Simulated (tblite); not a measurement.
# CH6BFSi (SMILES CB(F)[SiH3]): GFN1-xTB

What is the energy difference between two shapes of CH6BFSi at GFN1-xTB? The job is set up through a Python script.

The calculation is run with tblite 0.8.0.

31 further runs of the same task are left out: 31 set aside as unsound or not needed.

### 1 The structure to begin with

The species is CH6BFSi (10 atoms), meant as a singlet with charge 0. SMILES: `CB(F)[SiH3]`. Geometry: optimised at GFN1-xTB.

Bond lengths: C1–B2 1.572 Å, B2–F3 1.364 Å, B2–Si4 1.997 Å, C1–H5 1.092 Å, C1–H6 1.089 Å, C1–H7 1.092 Å, Si4–H8 1.457 Å, Si4–H9 1.460 Å, Si4–H10 1.457 Å. Some angles: C1–B2–F3 114.4°, C1–B2–Si4 136.7°, F3–B2–Si4 108.8°, B2–C1–H5 110.0°, B2–C1–H6 113.0°, B2–C1–H7 110.1°, B2–Si4–H8 110.6°, B2–Si4–H9 115.5°, B2–Si4–H10 110.5°, H5–C1–H6 108.6°.

### 2 Vibrational wavenumbers at GFN1-xTB

Input file start.xyz:

```xyz
10

C     -0.202168     1.112466    -1.235408
B      0.321968    -0.123818    -0.418332
F      1.251077    -0.879619    -1.071945
Si    -0.010096    -0.924438     1.381078
H     -0.009848     2.034380    -0.683067
H      0.254968     1.195610    -2.220117
H     -1.285097     1.048235    -1.358436
H     -0.516463    -2.285060     1.252310
H     -0.956072    -0.201329     2.225502
H      1.235030    -1.027728     2.131316
```

Input file calc.py:

```python
import json
import numpy as np
from tblite.interface import Calculator
from tblite.interface import symbols_to_numbers
from ase.data import atomic_masses

symbols = list(map(str, np.loadtxt("start.xyz", skiprows=2, usecols=0, dtype=str, ndmin=1)))
numbers = np.array(symbols_to_numbers(symbols))
positions = np.loadtxt("start.xyz", skiprows=2, usecols=(1, 2, 3), ndmin=2) / 0.5291772

calculator = Calculator("GFN1-xTB", numbers, positions, charge=0, uhf=0)
calculator.set("verbosity", 0)
calculator.set("accuracy", 0.01)
result = calculator.singlepoint()
h = 0.005  # bohr
n = positions.size
H, D = np.zeros((n, n)), np.zeros((n, 3))
for a in range(n):
    g, d = [], []
    for sign in (1, -1):
        x = positions.ravel().copy()
        x[a] += sign * h
        calculator.update(x.reshape(-1, 3))
        y = calculator.singlepoint()
        g.append(y.get('gradient').ravel())
        d.append(y.get('dipole'))
    H[a], D[a] = (g[0] - g[1]) / (2 * h), (d[0] - d[1]) / (2 * h)
mass = np.repeat(atomic_masses[numbers], 3)
H = (H + H.T) / 2 / np.sqrt(np.outer(mass, mass))
# project out translations and rotations
com = positions - atomic_masses[numbers] @ positions / atomic_masses[numbers].sum()
T = [np.tile(v, len(numbers)) for v in np.eye(3)] + [np.cross(com, v).ravel() for v in np.eye(3)]
U, sv, _ = np.linalg.svd((np.array(T) * np.sqrt(mass)).T)
Q = U[:, (sv > 1e-3 * sv.max()).sum():]
w, V = np.linalg.eigh(Q.T @ H @ Q)
freq = np.sign(w) * np.sqrt(np.abs(w)) * 5140.487
inten = (((Q @ V).T / np.sqrt(mass)) @ D) ** 2
inten = inten.sum(axis=1) * 974.88
print(f"E = {result.get('energy'):.8f} Eh, max gradient {np.abs(result.get('gradient')).max():.2e} Eh/bohr")
print("mode   frequency/cm^-1   IR/(km/mol)")
for i, (v, s) in enumerate(zip(freq, inten), 1):
    print(f"{i:4d} {v:14.2f} {s:14.3f}")
zpe = freq[freq > 0].sum() / 2 / 219474.63
print(f"imaginary modes: {(freq < -10).sum()}, zero-point energy {zpe:.6f} Eh = {zpe * 27.211386:.4f} eV")
out = {k: np.asarray(result.get(k)).tolist() for k in ("energy", "gradient", "charges", "dipole", "orbital-energies", "orbital-occupations")}
out.update(symbols=symbols, positions=(positions * 0.529177210903).tolist(), frequencies=freq.tolist(), intensities=inten.tolist(), zpe=zpe)
json.dump(out, open("results.json", "w"))
```

Command:

```sh
$ python calc.py
```

Log:

```text
E = -13.79629886 Eh, max gradient 1.95e-05 Eh/bohr
mode   frequency/cm^-1   IR/(km/mol)
   1         -10.68          0.439
   2          32.18          0.515
   3          80.56          1.895
   4         228.21         14.021
   5         292.53         18.554
   6         497.41        183.150
   7         499.70        103.486
   8         544.36          4.102
   9         803.91        833.983
  10         813.17          0.632
  11         840.38         33.427
  12         851.00        239.395
  13         857.28        174.896
  14        1100.02         59.246
  15        1126.60        223.254
  16        1343.64         82.468
  17        1439.74         20.597
  18        1449.25          6.067
  19        2179.67        260.892
  20        2191.51        339.339
  21        2192.50        290.228
  22        3017.35          0.349
  23        3050.50          4.130
  24        3083.11          9.990
imaginary modes: 1, zero-point energy 0.064961 Eh = 1.7677 eV
```

It took 0.99 s on 1 thread of Intel Xeon at 2.50GHz (Skylake/Cascade Lake), shared host.

### 3 The distorted shape: energy and forces at GFN1-xTB

Input file input.xyz:

```xyz
10
start geometry
C     -0.250686     1.031375    -1.023104
B      0.380414    -0.233425    -0.370904
F      1.278714    -0.933325    -1.061604
Si    -0.065886    -0.931425     1.499196
H     -0.075186     1.906675    -0.386904
H      0.178600     1.270800    -2.178600
H     -1.341186     0.924375    -1.061904
H     -0.641386    -2.303425     1.412596
H     -1.049986    -0.058025     2.196096
H      1.166014    -1.005925     2.334296
```

Input file calc.py:

```python
import json
import numpy as np
from tblite.interface import Calculator
from tblite.interface import symbols_to_numbers

symbols = list(map(str, np.loadtxt("input.xyz", skiprows=2, usecols=0, dtype=str, ndmin=1)))
numbers = np.array(symbols_to_numbers(symbols))
positions = np.loadtxt("input.xyz", skiprows=2, usecols=(1, 2, 3), ndmin=2) / 0.52917721

xtb = Calculator("GFN1-xTB", numbers, positions, charge=0, uhf=0)
xtb.set("accuracy", 0.1)
xtb.add("spin-polarization", 1.0)
wfn = xtb.singlepoint()

print(f"Total energy: {wfn.get('energy') * 627.5095:.8f} kcal/mol")
eps = np.atleast_2d(wfn.get("orbital-energies")) * 27.211386
occ = np.atleast_2d(wfn.get("orbital-occupations"))
filled = occ.sum(axis=0) if eps.shape[0] == 1 else occ[0]
homo = np.nonzero(filled > 0.5)[0].max()
print(f"HOMO {eps[0, homo]:.4f} eV")
if homo + 1 < eps.shape[1]:
    print(f"LUMO {eps[0, homo + 1]:.4f} eV, gap {eps[0, homo + 1] - eps[0, homo]:.4f} eV")
mu = wfn.get("dipole") * 2.541746
print(f"Dipole moment: {np.linalg.norm(mu):.4f} D, components " + " ".join(f"{c:.4f}" for c in mu))
q = wfn.get("charges")
g = wfn.get("gradient")
print("atom     charge      dE/dx        dE/dy        dE/dz   (Eh/bohr)")
for i, s in enumerate(symbols):
    print(f"{s:<2}{i + 1:<3} {q[i]:9.4f} {g[i, 0]:12.7f} {g[i, 1]:12.7f} {g[i, 2]:12.7f}")
print(f"gradient norm {np.linalg.norm(g):.6f} Eh/bohr")
out = {k: np.asarray(wfn.get(k)).tolist() for k in ("energy", "gradient", "charges", "dipole", "orbital-energies", "orbital-occupations")}
out.update(symbols=symbols, positions=(positions * 0.529177210903).tolist())
json.dump(out, open("results.json", "w"))
```

Command:

```sh
$ python calc.py
```

Log:

```text
------------------------------------------------------------
  cycle        total energy    energy error   density error
------------------------------------------------------------
      1     -13.73254095425  -1.3829561E+01   3.3351795E-01
      2     -13.77897744496  -4.6436491E-02   1.9393135E-01
      3     -13.77900812453  -3.0679568E-05   4.2034021E-02
      4     -13.78069080803  -1.6826835E-03   1.1735224E-02
      5     -13.78120554520  -5.1473717E-04   1.2715141E-03
      6     -13.78120987402  -4.3288172E-06   2.4746553E-04
      7     -13.78120984051   3.3502136E-08   2.1610233E-04
      8     -13.78120999666  -1.5614970E-07   4.2042122E-05
      9     -13.78121000248  -5.8149965E-09   6.8392472E-06
     10     -13.78121000258  -1.0144241E-10   2.7737131E-06
     11     -13.78121000260  -2.2573943E-11   2.0298260E-07
------------------------------------------------------------

 total:                                   0.019 sec
Total energy: -8647.84019813 kcal/mol
HOMO -11.4891 eV
LUMO -8.1172 eV, gap 3.3720 eV
Dipole moment: 1.7140 D, components -0.9817 1.3957 -0.1623
atom     charge      dE/dx        dE/dy        dE/dz   (Eh/bohr)
C 1     -0.1793   -0.0177316   -0.0169808    0.0584204
B 2      0.3432    0.0120780    0.0002181   -0.0236664
F 3     -0.2811   -0.0094160    0.0055735    0.0098436
Si4      0.1968   -0.0024716    0.0011792    0.0032282
H 5      0.0497   -0.0022566    0.0013776    0.0045359
H 6      0.0354    0.0239738    0.0106731   -0.0606297
H 7      0.0500   -0.0035929    0.0003174    0.0038238
H 8     -0.0686   -0.0039214   -0.0093481   -0.0029459
H 9     -0.0780   -0.0063823    0.0065262    0.0033340
H 10    -0.0681    0.0097207    0.0004636    0.0040561
gradient norm 0.098454 Eh/bohr
```

Wall time 0.35 s (1 thread of Intel Xeon at 2.50GHz (Skylake/Cascade Lake), shared host).

### 4 Results

Level: GFN1-xTB.

```
                                 quantity                 value
                first shape: total energy          -13.79630 Eh
               first shape: dipole moment                1.90 D
                 first shape: HOMO energy             -11.66 eV
                 first shape: LUMO energy              -8.31 eV
               first shape: HOMO–LUMO gap               3.36 eV
    first shape: largest force on an atom            0.001 eV/Å
  first shape: lowest harmonic wavenumber  11i cm⁻¹ (imaginary)
 first shape: highest harmonic wavenumber             3083 cm⁻¹
            distorted shape: total energy          -13.78121 Eh
           distorted shape: dipole moment                1.71 D
             distorted shape: HOMO energy             -11.49 eV
             distorted shape: LUMO energy              -8.12 eV
           distorted shape: HOMO–LUMO gap               3.37 eV
distorted shape: largest force on an atom            3.397 eV/Å
   energy change with the atoms displaced              0.411 eV
```

**Reading.** With the atoms displaced the energy rises by 0.41 eV (39.6 kJ/mol). 1 mode is imaginary (lowest 11i cm⁻¹); so small a value may be numerical noise or a very soft motion.
